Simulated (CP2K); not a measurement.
# CH3ClFSbSi (SMILES F[Si]1(Cl)[CH2][SbH]1): PM3

Aim: the vertical ionisation energy of CH3ClFSbSi at PM3, from 2 runs. 

The calculation is run with CP2K 2026.2.

2 further runs of the same task are left out: 2 set aside as unsound or not needed.

**1. The structure to begin with**

CH3ClFSbSi has 8 atoms, charge 0, and is taken as a singlet. As SMILES, `F[Si]1(Cl)[CH2][SbH]1`. Geometry: a GFN2-xTB relaxation, a rough one for these elements and not checked as a minimum.

Bond lengths: F1–Si2 1.625 Å, Si2–Cl3 2.006 Å, Si2–C4 1.864 Å, Si2–Sb5 2.527 Å, C4–Sb5 2.247 Å, C4–H6 1.080 Å, C4–H7 1.079 Å, Sb5–H8 1.714 Å. Some angles: F1–Si2–Cl3 106.7°, F1–Si2–C4 108.2°, F1–Si2–Sb5 113.6°, Cl3–Si2–C4 121.3°, Cl3–Si2–Sb5 136.9°, C4–Si2–Sb5 59.3°, Si2–C4–Sb5 75.2°, Si2–Sb5–C4 45.5°, Si2–C4–H6 117.7°, Si2–C4–H7 119.4°.

**2. A single-point energy at PM3**

job.inp reads:

```
&GLOBAL
    PROJECT job
    RUN_TYPE ENERGY
    PRINT_LEVEL MEDIUM
&END
&FORCE_EVAL
    METHOD QS
    &DFT
        CHARGE 0
        MULTIPLICITY 1
        &QS
            METHOD PM3
            EPS_DEFAULT 1.0E-10
            &SE
                &COULOMB
                    CUTOFF [angstrom] 50
                    RC_RANGE [angstrom] 0
                &END
                &EXCHANGE
                    CUTOFF [angstrom] 50
                    RC_RANGE [angstrom] 0
                &END
            &END
        &END
        ! cluster boundary conditions
        &POISSON
            PERIODIC NONE
            POISSON_SOLVER ANALYTIC
        &END
        &SCF
            SCF_GUESS ATOMIC
            EPS_SCF 1.0E-07
            MAX_SCF 100
            ADDED_MOS 4
            &DIAGONALIZATION
                ALGORITHM STANDARD
            &END
            &MIXING
                METHOD DIRECT_P_MIXING
                ALPHA 0.4
            &END
        &END
        ! extra output
        &PRINT
            &MOMENTS
                PERIODIC F
                REFERENCE COM
                MAX_MOMENT 1
            &END
            &MO ON
                ENERGIES T
                OCCUPATION_NUMBERS T
                NDIGITS 6
                &EACH
                    QS_SCF 0
                &END
                ADD_LAST NUMERIC
            &END
            &HIRSHFELD OFF
            &END
        &END
    &END
    &SUBSYS
        ! vacuum box
        &CELL
            ABC [angstrom] 20.1 19.1 20
            PERIODIC NONE
        &END
        &COORD
            F      0.652480    -0.902240     2.051070
            Si     0.491210    -0.764820     0.439950
            Cl     2.171720    -1.500330    -0.372000
            C     -0.093120     0.963990     0.058120
            Sb    -1.885620    -0.340470    -0.306470
            H     -0.222020     1.645170     0.886280
            H      0.272120     1.462350    -0.825960
            H     -1.386770    -0.563660    -1.930990
        &END
        &TOPOLOGY
            &CENTER_COORDINATES
            &END
        &END
    &END
&END
```

Launch:

```bash
$ OMP_NUM_THREADS=1 cp2k.psmp job.inp > job.out
```

The program printed:

```text
CP2K| version string:                                       CP2K version 2026.2
[...]
 GLOBAL| Method name                                                        CP2K
[...]
 GLOBAL| Run type                                                         ENERGY
[...]
                             - Atoms:                                          8
[...]
                             - Spherical basis functions:                     23
[...]
 Number of electrons:                                                         30
[...]
     1 P_Mix/Diag. 0.40E+00    0.0     0.90919628       -37.1317999449 -3.71E+01
[...]
    26 DIIS/Diag.  0.44E-07    0.0     0.00000009       -42.1619425964 -1.42E-14
  *** SCF run converged in    26 steps ***
  Core-core repulsion energy [eV]:                           1708.61636019380057
  Core Hamiltonian energy [eV]:                             -1814.13089503969309
  Two-electron integral energy [eV]:                        -2083.54053856337714
  Electronic energy [eV]:                                   -2855.90116432138166
  Total energy [eV]:                                        -1147.28480412758131
  Atomic reference energy [eV]:                              1143.59417952993567
  Heat of formation [kcal/mol]:                               -85.10783180666721
[...]
 SE_DIPOLE| Moment [Debye]         -0.02932361      -0.07966627       0.64355719
 SE_DIPOLE| Derivative [a.u.]       0.00000000       0.00000000       0.00000000
 ENERGY| Total FORCE_EVAL ( QS ) energy [hartree]            -42.161942596357704
[...]
```

Run time: 0.28 s. Hardware: 1 thread of Arm Neoverse V1, shared host.

**3. The doublet cation**

mol.inp reads:

```
&global
  project mol
  run_type ENERGY
  print_level MEDIUM
&end global

&force_eval
  method QUICKSTEP
  &dft
    charge 1
    multiplicity 2
    uks T
    ! Quickstep
    &qs
      method PM3
      eps_default 1.0E-10
      &se
        &coulomb
          cutoff [angstrom] 50
          rc_range [angstrom] 0
        &end coulomb
        &exchange
          cutoff [angstrom] 50
          rc_range [angstrom] 0
        &end exchange
      &end se
    &end qs
    ! cluster boundary conditions
    &poisson
      periodic NONE
      poisson_solver ANALYTIC
    &end poisson
    &scf
      scf_guess ATOMIC
      eps_scf 1.0E-07
      max_scf 30
      &ot
        minimizer DIIS
        preconditioner FULL_SINGLE_INVERSE
      &end ot
      &outer_scf
        eps_scf 1.0E-07
        max_scf 10
      &end outer_scf
    &end scf
    &print
      &moments
        periodic F
        reference COM
        max_moment 1
      &end moments
      &mo_cubes
        nlumo 5
        nhomo -1
        write_cube F
      &end mo_cubes
      &hirshfeld OFF
      &end hirshfeld
    &end print
  &end dft
  ! atoms, cell and kinds
  &subsys
    &cell
      abc 20.1 19.1 20
      periodic NONE
    &end cell
    &coord
      F      0.652480    -0.902240     2.051070
      Si     0.491210    -0.764820     0.439950
      Cl     2.171720    -1.500330    -0.372000
      C     -0.093120     0.963990     0.058120
      Sb    -1.885620    -0.340470    -0.306470
      H     -0.222020     1.645170     0.886280
      H      0.272120     1.462350    -0.825960
      H     -1.386770    -0.563660    -1.930990
    &end coord
    &topology
      &center_coordinates
      &end center_coordinates
    &end topology
  &end subsys
&end force_eval
```

Launch:

```bash
$ OMP_NUM_THREADS=1 cp2k.psmp -i mol.inp -o mol.out
```

The program printed:

```text
CP2K| version string:                                       CP2K version 2026.2
[...]
 GLOBAL| Method name                                                        CP2K
[...]
 GLOBAL| Run type                                                         ENERGY
[...]
                             - Atoms:                                          8
[...]
                             - Spherical basis functions:                     23
[...]
 Number of electrons:                                                         15
[...]
     1 OT DIIS     0.80E-01    0.0     0.16904925       -37.7555570580 -3.78E+01
[...]
     7 OT DIIS     0.80E-01    0.0     0.00000009       -41.8451932228 -1.26E-11
  *** SCF run converged in     7 steps ***
  Core-core repulsion energy [eV]:                           1708.61636019380057
  Core Hamiltonian energy [eV]:                             -1782.53590259951420
  Two-electron integral energy [eV]:                        -2129.49214586268545
  Electronic energy [eV]:                                   -2847.28197553085693
  Total energy [eV]:                                        -1138.66561533705658
  Atomic reference energy [eV]:                              1143.59417952993567
  Heat of formation [kcal/mol]:                               113.65539931737084
[...]
 SE_DIPOLE| Moment [Debye]         -0.36452000       0.04513080       0.85688686
 SE_DIPOLE| Derivative [a.u.]       0.00000000       0.00000000       0.00000000
 *** WARNING in qs_scf_post_se.F:140 :: Printing of MO cube files not ***
 *** implemented for Semi-Empirical method.                           ***
 ENERGY| Total FORCE_EVAL ( QS ) energy [hartree]            -41.845193222788154
[...]
```

Wall time 1.6 s (1 thread of Arm Neoverse V1, shared host).

**4. Results**

Level: PM3.

| quantity | value |
| --- | --- |
| singlet CH3ClFSbSi: total energy | -42.16194 Eh |
| singlet CH3ClFSbSi: dipole moment | 0.65 D |
| singlet CH3ClFSbSi: HOMO energy | -8.72 eV |
| singlet CH3ClFSbSi: LUMO energy | -2.33 eV |
| singlet CH3ClFSbSi: HOMO–LUMO gap | 6.39 eV |
| singlet CH3ClFSbSi: heat of formation | -85.1 kcal/mol |
| doublet cation: total energy | -41.84519 Eh |
| doublet cation: heat of formation | 113.7 kcal/mol |
| vertical ionisation energy (to the doublet cation) | 8.619 eV |

What this shows: Removing an electron at fixed nuclei costs 8.62 eV (832 kJ/mol).
